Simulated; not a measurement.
# TlSn: one candidate structure, part 2 of 2

Aim: relax TlSn from this start, AuCd (B19) type (Pmma, No. 51), and see where it ends.

DFT PBE, scalar-relativistic, plane waves, PAW. The steps go on from the part before.

### 4 A further run, with the input changed

input.yaml

```yaml
crystal:
  lattice:
    - [5.3715481082, 0.0, 0.0]
    - [0.0, 3.3577280428, 0.0]
    - [0.0, 0.0, 6.7231323184]
  atoms:
    - { symbol: Tl, position: [0.75, 0.0, 0.6535169113] }
    - { symbol: Tl, position: [0.25, 0.0, 0.3464830887] }
    - { symbol: Sn, position: [0.75, 0.5, 0.1250074006] }
    - { symbol: Sn, position: [0.25, 0.5, 0.8749925994] }
basis:
  ecutwfc: 420
kpoints:
  mp_grid: { grid: [8, 12, 8] }
hamiltonian:
  xc: pbe
scf:
  occupations: { method: gaussian, width: 0.1 }
  convergence: { dr2_threshold: 0.0 }
  max_iter: 60
output:
  forces: true
  eigenvalues: true
  stress: true
```

On the command line:

```
$ dft run input.yaml --threads 1 --pin off --max-ram 2560MiB --backend cpu --events-out ev --progress --plain --runs-dir out
```

Standard output:

```text
Error: invalid value for `scf.convergence.dr2_threshold`: must be finite and > 0; got 0 eV
```

Wall time 0.02 s (1 thread of Arm Neoverse V2, shared host); peak memory 0.03 GiB.

### 5 Diagnosis

The run ended at the input check. It says: «invalid value for `scf.convergence.dr2_threshold`: must be finite and > 0; got 0 eV»

In the input, scf.convergence.dr2_threshold is 0.0. A value lies outside the range that the key allows.

Fix: delete scf.convergence.dr2_threshold (the default then holds).

### 6 Relaxation repeated

input.yaml

```yaml
crystal:
  lattice:
    - [5.3715481082, 0.0, 0.0]
    - [0.0, 3.3577280428, 0.0]
    - [0.0, 0.0, 6.7231323184]
  atoms:
    - { symbol: Tl, position: [0.75, 0.0, 0.6535169113] }
    - { symbol: Tl, position: [0.25, 0.0, 0.3464830887] }
    - { symbol: Sn, position: [0.75, 0.5, 0.1250074006] }
    - { symbol: Sn, position: [0.25, 0.5, 0.8749925994] }
basis:
  ecutwfc: 420
kpoints:
  mp_grid: { grid: [10, 14, 8] }
hamiltonian:
  xc: pbe
scf:
  occupations: { method: gaussian, width: 0.1 }
output:
  forces: true
  stress: true
  eigenvalues: true
relax:
  adjacent_minimum: "off"
  f_tol: 0.01
  max_steps: 80
  cell: { stress_tol: 0.05 }
```

On the command line:

```
$ dft run input.yaml --threads 1 --pin off --max-ram 2560MiB --backend cpu --events-out ev --progress --plain --runs-dir out
```

Standard output:

```text
Warning: RAYON_NUM_THREADS=1 ignored (pool sized by the plan → 1); use --threads N
[... 9 set-up lines as earlier in the session ...]
Crystal: 4 atoms, lattice volume = 121.260 Å³
Basis set: ecut = 420 eV, 2381 PW (Γ), exchange–correlation on 72×48×90 points (8 copies of the dense FFT grid, shifted against one another)
Bands: 33, of which v1, the nominal top of the filled ones, is band 27 counted from 1 (26 counted from 0)
[... 2 set-up lines as earlier in the session ...]
k-points: 240 of 1120
[... 8 set-up lines as earlier in the session ...]
SCF iter   1: F=—  HF=-34936.573922 eV  |F-HF|=—  |Δ(HF+E_count)|=         —  Δρ=9.95e-4  dr2=1.09e-3  ethr=1.77e-3  ⟨swp⟩=7.2  Hψ=36572  notcnv=0
preconditioner: auto → Kerker (q_TF=auto, 2.384 Å⁻¹)  [metal: Δε(μ)=0.003 eV  Ē_g=15.912 eV  σ=0.100 eV  W_gap=0.02  n_scr=26 (ndim 8)  ℏωp=24.8 eV  f_vac=0.000  D(μ)=2.32/eV (n_scr^D=8)]
SCF iter   2: F=—  HF=-34936.572679 eV  |F-HF|=—  |Δ(HF+E_count)|=   1.24e-3  Δρ=6.24e-4  dr2=4.48e-4  ethr=2.03e-6  ⟨swp⟩=2.2  Hψ=16380  notcnv=0  defer=1
SCF iter   3: F=—  HF=-34936.572844 eV  |F-HF|=—  |Δ(HF+E_count)|=   1.65e-4  Δρ=2.75e-4  dr2=1.00e-4  ethr=8.29e-7  ⟨swp⟩=2.0  Hψ=14122  notcnv=0  defer=1
SCF iter   4: F=—  HF=-34936.572865 eV  |F-HF|=—  |Δ(HF+E_count)|=   2.08e-5  Δρ=1.25e-4  dr2=1.63e-5  ethr=1.86e-7  ⟨swp⟩=2.0  Hψ=9326  notcnv=0  defer=1
SCF iter   5: F=—  HF=-34936.572862 eV  |F-HF|=—  |Δ(HF+E_count)|=   2.52e-6  Δρ=2.74e-5  dr2=1.36e-6  ethr=3.02e-8  ⟨swp⟩=2.0  Hψ=14080  notcnv=0  defer=1
SCF iter   6: F=-34936.572862 eV  HF=-34936.572862 eV  |F-HF|=4.81e-8  |Δ(HF+E_count)|=   2.23e-7  Δρ=5.57e-6  dr2=8.17e-8  ethr=1.85e-10  ⟨swp⟩=7.0  Hψ=40494  notcnv=0
SCF 1 converged in 6 iterations: F = -34936.572862 eV  dr2 = 8.17e-8
relax step   1: F+E_penalty+E_count = -34936.57286194 eV  Δ(F+E_penalty+E_count) = +0.000e0 eV  max|allowed force component| = 2.266e-2 eV/Å  Δτ_max = 0.0000 Å  P = +0.024 GPa  Ω = 121.260 Å³  (6 SCF iters, dr2 threshold 1.00e-7 eV, accepted)
Crystal: 4 atoms, lattice volume = 121.254 Å³
Basis set: ecut = 420 eV, 2375 PW (Γ), exchange–correlation on 72×48×90 points (8 copies of the dense FFT grid, shifted against one another)
[... 2 set-up lines as earlier in the session ...]
iter 1 solved again at ethr=3.03e-7 eV; its pass at ethr=3.10e-3 eV (dr2=1.64e-4 eV) is discarded
SCF iter   1: F=—  HF=-34936.576366 eV  |F-HF|=—  |Δ(HF+E_count)|=         —  Δρ=2.39e-4  dr2=1.64e-4  ethr=3.03e-7  ⟨swp⟩=2.3  Hψ=45568  notcnv=0
preconditioner: auto → Kerker (q_TF=auto, 2.384 Å⁻¹)  [metal: Δε(μ)=0.006 eV  Ē_g=15.915 eV  σ=0.100 eV  W_gap=0.04  n_scr=26 (ndim 8)  ℏωp=24.8 eV  f_vac=0.000  D(μ)=2.27/eV (n_scr^D=8)]
SCF iter   2: F=—  HF=-34936.576355 eV  |F-HF|=—  |Δ(HF+E_count)|=   1.02e-5  Δρ=1.54e-4  dr2=7.88e-5  ethr=3.03e-7  ⟨swp⟩=1.0  Hψ=7920  notcnv=0
SCF iter   3: F=—  HF=-34936.576341 eV  |F-HF|=—  |Δ(HF+E_count)|=   1.45e-5  Δρ=2.86e-5  dr2=1.71e-6  ethr=1.46e-7  ⟨swp⟩=2.2  Hψ=9573  notcnv=0
SCF iter   4: F=-34936.576341 eV  HF=-34936.576341 eV  |F-HF|=2.42e-8  |Δ(HF+E_count)|=   1.14e-7  Δρ=7.60e-6  dr2=1.44e-7  ethr=7.41e-10  ⟨swp⟩=7.1  Hψ=36200  notcnv=0
SCF 2 converged in 4 iterations: F = -34936.576341 eV  dr2 = 1.44e-7
relax step   2: F+E_penalty+E_count = -34936.57634111 eV  Δ(F+E_penalty+E_count) = -3.479e-3 eV  max|allowed force component| = 1.429e-2 eV/Å  Δτ_max = 0.0078 Å  P = -0.011 GPa  Ω = 121.254 Å³  energy of the carried Pulay correction = +1.150e-6 eV  (4 SCF iters, dr2 threshold 4.00e-7 eV, accepted)
Crystal: 4 atoms, lattice volume = 119.704 Å³
Basis set: ecut = 420 eV, 2347 PW (Γ), exchange–correlation on 72×48×90 points (8 copies of the dense FFT grid, shifted against one another)
iter 1 solved again at ethr=1.72e-5 eV; its pass at ethr=3.10e-3 eV (dr2=9.27e-3 eV) is discarded
SCF iter   1: F=—  HF=-34936.546674 eV  |F-HF|=—  |Δ(HF+E_count)|=         —  Δρ=2.25e-3  dr2=9.54e-3  ethr=1.72e-5  ⟨swp⟩=1.5  Hψ=47837  notcnv=0
preconditioner: auto → Kerker (q_TF=auto, 2.389 Å⁻¹)  [metal: Δε(μ)=0.002 eV  Ē_g=15.991 eV  σ=0.100 eV  W_gap=0.01  n_scr=26 (ndim 8)  ℏωp=24.9 eV  f_vac=0.000  D(μ)=1.84/eV (n_scr^D=8)]
SCF iter   2: F=—  HF=-34936.545476 eV  |F-HF|=—  |Δ(HF+E_count)|=   1.20e-3  Δρ=1.48e-3  dr2=4.34e-3  ethr=1.72e-5  ⟨swp⟩=1.0  Hψ=7920  notcnv=0
SCF iter   3: F=—  HF=-34936.544550 eV  |F-HF|=—  |Δ(HF+E_count)|=   9.26e-4  Δρ=2.04e-4  dr2=7.09e-5  ethr=8.04e-6  ⟨swp⟩=2.2  Hψ=9882  notcnv=0
SCF iter   4: F=—  HF=-34936.544574 eV  |F-HF|=—  |Δ(HF+E_count)|=   2.39e-5  Δρ=6.71e-5  dr2=8.09e-6  ethr=1.31e-7  ⟨swp⟩=2.3  Hψ=12898  notcnv=0
SCF iter   5: F=—  HF=-34936.544575 eV  |F-HF|=—  |Δ(HF+E_count)|=   1.01e-6  Δρ=2.12e-5  dr2=9.16e-7  ethr=1.50e-8  ⟨swp⟩=2.0  Hψ=14288  notcnv=0
SCF iter   6: F=-34936.544575 eV  HF=-34936.544575 eV  |F-HF|=7.93e-9  |Δ(HF+E_count)|=   3.84e-8  Δρ=6.70e-6  dr2=9.24e-8  ethr=6.44e-10  ⟨swp⟩=6.8  Hψ=35268  notcnv=0
SCF 3 converged in 6 iterations: F = -34936.544575 eV  dr2 = 9.24e-8
relax step   3: F+E_penalty+E_count = -34936.54457458 eV  Δ(F+E_penalty+E_count) = +3.177e-2 eV  max|allowed force component| = 2.764e-2 eV/Å  Δτ_max = 0.0676 Å  P = +0.585 GPa  Ω = 119.704 Å³  energy of the carried Pulay correction = +3.324e-4 eV  (6 SCF iters, dr2 threshold 3.48e-7 eV, rejected (line search))
[... 15 lines left out ...]
relax step   4: F+E_penalty+E_count = -34936.58040131 eV  Δ(F+E_penalty+E_count) = -4.060e-3 eV  max|allowed force component| = 2.295e-2 eV/Å  Δτ_max = 0.0283 Å  P = -0.209 GPa  Ω = 121.739 Å³  energy of the carried Pulay correction = -1.010e-4 eV  (9 SCF iters, accepted)
[... 9 lines left out ...]
relax step   5: F+E_penalty+E_count = -34936.58045743 eV  Δ(F+E_penalty+E_count) = -5.612e-5 eV  max|allowed force component| = 9.522e-3 eV/Å  Δτ_max = 0.0100 Å  P = +0.101 GPa  Ω = 120.581 Å³  energy of the carried Pulay correction = +1.442e-4 eV  (5 SCF iters, dr2 threshold 4.00e-7 eV, rejected (line search))
[... 15 lines left out ...]
relax step   6: F+E_penalty+E_count = -34936.58237266 eV  Δ(F+E_penalty+E_count) = -1.971e-3 eV  max|allowed force component| = 1.561e-2 eV/Å  Δτ_max = 0.0053 Å  P = +0.037 GPa  Ω = 120.655 Å³  energy of the carried Pulay correction = +1.283e-4 eV  (9 SCF iters, accepted)
[... 10 lines left out ...]
relax step   7: F+E_penalty+E_count = -34936.58250686 eV  Δ(F+E_penalty+E_count) = -1.342e-4 eV  max|allowed force component| = 7.836e-3 eV/Å  Δτ_max = 0.0102 Å  P = -0.019 GPa  Ω = 120.984 Å³  energy of the carried Pulay correction = +5.831e-5 eV  (6 SCF iters, dr2 threshold 3.10e-8 eV, accepted)
Basis set: ecut = 420 eV, 2375 PW (Γ), exchange–correlation on 80×48×90 points (8 copies of the dense FFT grid, shifted against one another)
Initial wavefunctions: pseudopotential atomic-orbital guess (no wavefunctions were taken with the density)
iter 1 solved again at ethr=1.52e-7 eV; its pass at ethr=3.10e-3 eV (dr2=8.23e-5 eV) is discarded
SCF iter   1: F=—  HF=-34936.582447 eV  |F-HF|=—  |Δ(HF+E_count)|=         —  Δρ=4.01e-5  dr2=2.63e-7  ethr=1.52e-7  ⟨swp⟩=3.1  Hψ=56657  notcnv=0
preconditioner: auto → Kerker (q_TF=auto, 2.385 Å⁻¹)  [metal: Δε(μ)=0.009 eV  Ē_g=15.932 eV  σ=0.100 eV  W_gap=0.05  n_scr=26 (ndim 8)  ℏωp=24.8 eV  f_vac=0.000  D(μ)=1.89/eV (n_scr^D=8)]
SCF iter   2: F=—  HF=-34936.582455 eV  |F-HF|=—  |Δ(HF+E_count)|=   8.45e-6  Δρ=2.15e-5  dr2=7.79e-8  ethr=4.87e-10  ⟨swp⟩=2.1  Hψ=14317  notcnv=0
SCF iter   3: F=—  HF=-34936.582456 eV  |F-HF|=—  |Δ(HF+E_count)|=   5.61e-7  Δρ=1.52e-6  dr2=2.04e-9  ethr=1.44e-10  ⟨swp⟩=2.0  Hψ=13535  notcnv=0
SCF iter   4: F=—  HF=-34936.582456 eV  |F-HF|=—  |Δ(HF+E_count)|=  9.02e-10  Δρ=6.27e-7  dr2=5.81e-10  ethr=3.79e-12  ⟨swp⟩=2.0  Hψ=14165  notcnv=0
SCF iter   5: F=—  HF=-34936.582456 eV  |F-HF|=—  |Δ(HF+E_count)|=  2.33e-10  Δρ=2.93e-7  dr2=1.36e-10  ethr=1.08e-12  ⟨swp⟩=2.0  Hψ=14422  notcnv=0
SCF iter   6: F=-34936.582456 eV  HF=-34936.582456 eV  |F-HF|=0.00e0  |Δ(HF+E_count)|=  3.64e-11  Δρ=9.48e-8  dr2=1.31e-11  ethr=1.00e-12  ⟨swp⟩=5.6  Hψ=29433  notcnv=0
SCF 8 converged in 6 iterations: F = -34936.582456 eV  dr2 = 1.31e-11
relax step   8: F+E_penalty+E_count = -34936.58245587 eV  Δ(F+E_penalty+E_count) = +5.099e-5 eV  max|allowed force component| = 7.812e-3 eV/Å  Δτ_max = 0.0000 Å  P = -0.020 GPa  Ω = 120.984 Å³  stress off target by 4.78e-2 GPa  SCF on the basis re-selected at this cell (its energy is not comparable with the rows above)  (6 SCF iters)
basis re-selected at this cell: Δ(F+E_penalty+E_count) = +5.099e-5 eV, ΔP = -0.001 GPa vs the last step (what re-selecting the basis moved, of the pressure what is left beyond the Pulay correction that the steps carried, after the strain that the cell walked since its last selection, with what the two solves' SCF thresholds leave and, on support functions, any second-order correction that the steps lacked; it is no measure of the basis error at this ecutwfc). The dense FFT grid was sized anew with the basis: this SCF ran on 40×24×45 points, the steps before it on 36×24×45, so part of this shift can come from that change (see relax.cell in the input reference). This SCF's stress stands 4.78e-2 GPa from its target on what of the cell is left free (relax.cell.stress_tol is 5.00e-2 GPa) and its largest allowed force component is 7.81e-3 eV/Å (relax.f_tol is 1.00e-2 eV/Å): within both
SCF converged after 6 iterations
Free energy (F): -34936.582456 eV
Harris-Foulkes:  -34936.582456 eV  (|F-HF|=0.00e0)
Internal energy: -34936.573025 eV  (E = F + TS)
E sigma→0 (E₀):  -34936.577740 eV
Entropy (-TS):   -0.009431 eV (-2.358 meV/atom)
Fermi energy:    9.471987 eV
--- Per-component energies (eV) ---
  E_band       = -203.518521
  E_kinetic    = 1037.077539
  E_local      = -3671.740010  (includes V_loc(G=0)·N_el)
  E_nonlocal   = 569.031737
  E_hartree    = 1794.082108
  E_xc         = -1226.469046
  E_vxc        = -475.753741  (∫ρ·V_xc dr)
  E_paw        = -28597.312576  (= ΣΔE_a)
  E_vpaw       = -1250.298176  (= ΣTr[D̂ρ^β])
  E_aug_tail   = 0.000066  (compensation charges beyond the density's cutoff)
  E_ewald      = -4841.242843
  E_smearing   = -0.009431  (= −TS)
  E_closure    = -0.000000  (closes the sum)
  Σ components = -34936.582456   (vs F -34936.582456, Δ=0.00e0)
--- Forces (eV/Å), atoms counted from 1 ---
  atom   1  Tl     0.00000000     0.00000000    -0.00781201
  atom   2  Tl     0.00000000    -0.00000000     0.00781201
  atom   3  Sn     0.00000000     0.00000000     0.00437313
  atom   4  Sn     0.00000000    -0.00000000    -0.00437313
  max |Σ_I F_I| component: 8.67e-19 eV/Å
--- Stress (GPa, compression-positive) ---
       -0.047803      -0.000000      -0.000000
       -0.000000       0.013858      -0.000000
       -0.000000      -0.000000      -0.026602
  P = ⅓ Tr σ = -0.0202 GPa (-0.202 kbar)
--- Band table (eV; the first three rows and the last of 240) ---
  k-point 0: bands = ["-11.9894", "-11.9433", "-11.9343", "-11.8698", "-11.8621", "-11.8479", "-11.8474", "-11.8352", "-11.8196", "-11.7985", "-2.3755", "-2.2754", "-2.1257", "-2.0603", "-1.8618", "-1.8294", "-1.7940", "-1.7726", "-1.7489", "-1.7260", "-0.6322", "2.7507", "3.0906", "3.8364", "6.0728", "8.3412", "8.8130", "9.9750", "10.6498", "13.5856", "13.6620", "16.4546", "16.8844"]
  k-point 1: bands = ["-11.9894", "-11.9433", "-11.9343", "-11.8698", "-11.8621", "-11.8479", "-11.8474", "-11.8352", "-11.8196", "-11.7985", "-2.3753", "-2.2755", "-2.1240", "-2.0572", "-1.8625", "-1.8294", "-1.7938", "-1.7753", "-1.7493", "-1.7260", "-0.5839", "2.1921", "3.5598", "3.9431", "6.1310", "8.0096", "9.3780", "9.4007", "11.3182", "12.9550", "13.7080", "16.3461", "16.6968"]
  k-point 2: bands = ["-11.9893", "-11.9433", "-11.9342", "-11.8696", "-11.8620", "-11.8479", "-11.8474", "-11.8352", "-11.8197", "-11.7986", "-2.3747", "-2.2757", "-2.1199", "-2.0495", "-1.8647", "-1.8294", "-1.7935", "-1.7818", "-1.7503", "-1.7260", "-0.4436", "1.5520", "3.7725", "4.3588", "6.2956", "7.8786", "8.6947", "10.1922", "11.8473", "12.3140", "13.8339", "15.5643", "16.0572"]
  k-point 239: bands = ["-11.9267", "-11.9267", "-11.9165", "-11.9165", "-11.8696", "-11.8696", "-11.8362", "-11.8362", "-11.7530", "-11.7530", "-2.1765", "-2.1765", "-2.0201", "-2.0201", "-2.0018", "-2.0018", "-1.8349", "-1.8349", "-1.5807", "-1.5807", "3.9010", "3.9010", "4.9359", "4.9359", "6.5370", "6.5370", "7.2960", "7.2960", "12.1357", "12.1357", "13.0413", "13.0413", "13.8640"]
--- Relaxed structure (7 steps of the walk, 5 accepted, 1 SCFs on fresh bases) ---
  F+E_penalty+E_count = -34936.58245587 eV   max|allowed force component| = 7.812e-3 eV/Å   (the final SCF, on the basis selected at the relaxed cell)
  cell:  # Å, volume = 120.9845 Å³
    - [5.5201462211633405, 0.0, 0.0]
    - [0.0, 3.2885183052265043, 0.0]
    - [0.0, 0.0, 6.664673147064161]
  atoms:
    - { symbol: Tl, position: [0.7500000000000001, 0.0, 0.648860168889951] }
    - { symbol: Tl, position: [0.25000000000000006, 0.0, 0.3511398311100488] }
    - { symbol: Sn, position: [0.7500000000000001, 0.5, 0.12163708986312036] }
    - { symbol: Sn, position: [0.25000000000000006, 0.5, 0.87836291013688] }
```

It took 6.1 min on 1 thread of Arm Neoverse V2, shared host; peak memory 0.88 GiB.

Relaxation path:

| step | energy from step 1 (eV/cell) | largest force component (eV/Å) | pressure (GPa) | volume (Å³) |
| --- | --- | --- | --- | --- |
| 1 | 0.0000 | 0.0227 | 0.02 | 121.26 |
| 2 | -0.0035 | 0.0143 | -0.01 | 121.25 |
| 3 | 0.0283 | 0.0276 | 0.59 | 119.70 |
| 4 | -0.0075 | 0.0229 | -0.21 | 121.74 |
| 5 | -0.0076 | 0.0095 | 0.10 | 120.58 |
| 6 | -0.0095 | 0.0156 | 0.04 | 120.66 |
| 7 | -0.0096 | 0.0078 | -0.02 | 120.98 |
| 8 | -0.0096 | 0.0078 | -0.02 | 120.98 |

Step 1 is the start. Step 8 repeats the geometry before it on a plane-wave basis chosen anew for that cell, so its energy need not be comparable with the rows above. Steps 3, 5 were tried and not accepted.

|  | before | after | change |
| --- | --- | --- | --- |
| a (Å) | 5.372 | 5.520 | +2.8 % |
| b (Å) | 3.358 | 3.289 | -2.1 % |
| c (Å) | 6.723 | 6.665 | -0.9 % |
| volume (Å³/atom) | 30.31 | 30.25 | -0.2 % |
| shortest distance (Å) | 3.168 | 3.201 | +1.0 % |
| space group (0.01 Å) | Pmma | Pmma | same |

The run keeps the 8 symmetry operations of the start, so it could not have lowered the symmetry.

### 7 Results

This closing draws on all 2 parts. Changes of volume or cell count from the first structure of part 1.

Formation energies count from the elements, computed with the same settings in runs not shown here.

| quantity | value |
| --- | --- |
| cell | a = 5.520 Å, b = 3.289 Å, c = 6.665 Å, α = 90.00°, β = 90.00°, γ = 90.00° |
| space group | Pmma (No. 51) |
| volume | 30.25 Å³/atom |
| gap on the mesh | none (metal) |
| formation energy from the elements | +0.037 eV/atom |

The space group stayed Pmma, and from the first guess the volume went from 29.02 to 30.25 Å³/atom. The formation energy of +0.04 eV/atom is positive, so the elements lie lower than this structure; another structure of the compound can lie lower. The runs treat Tl without spin-orbit coupling.
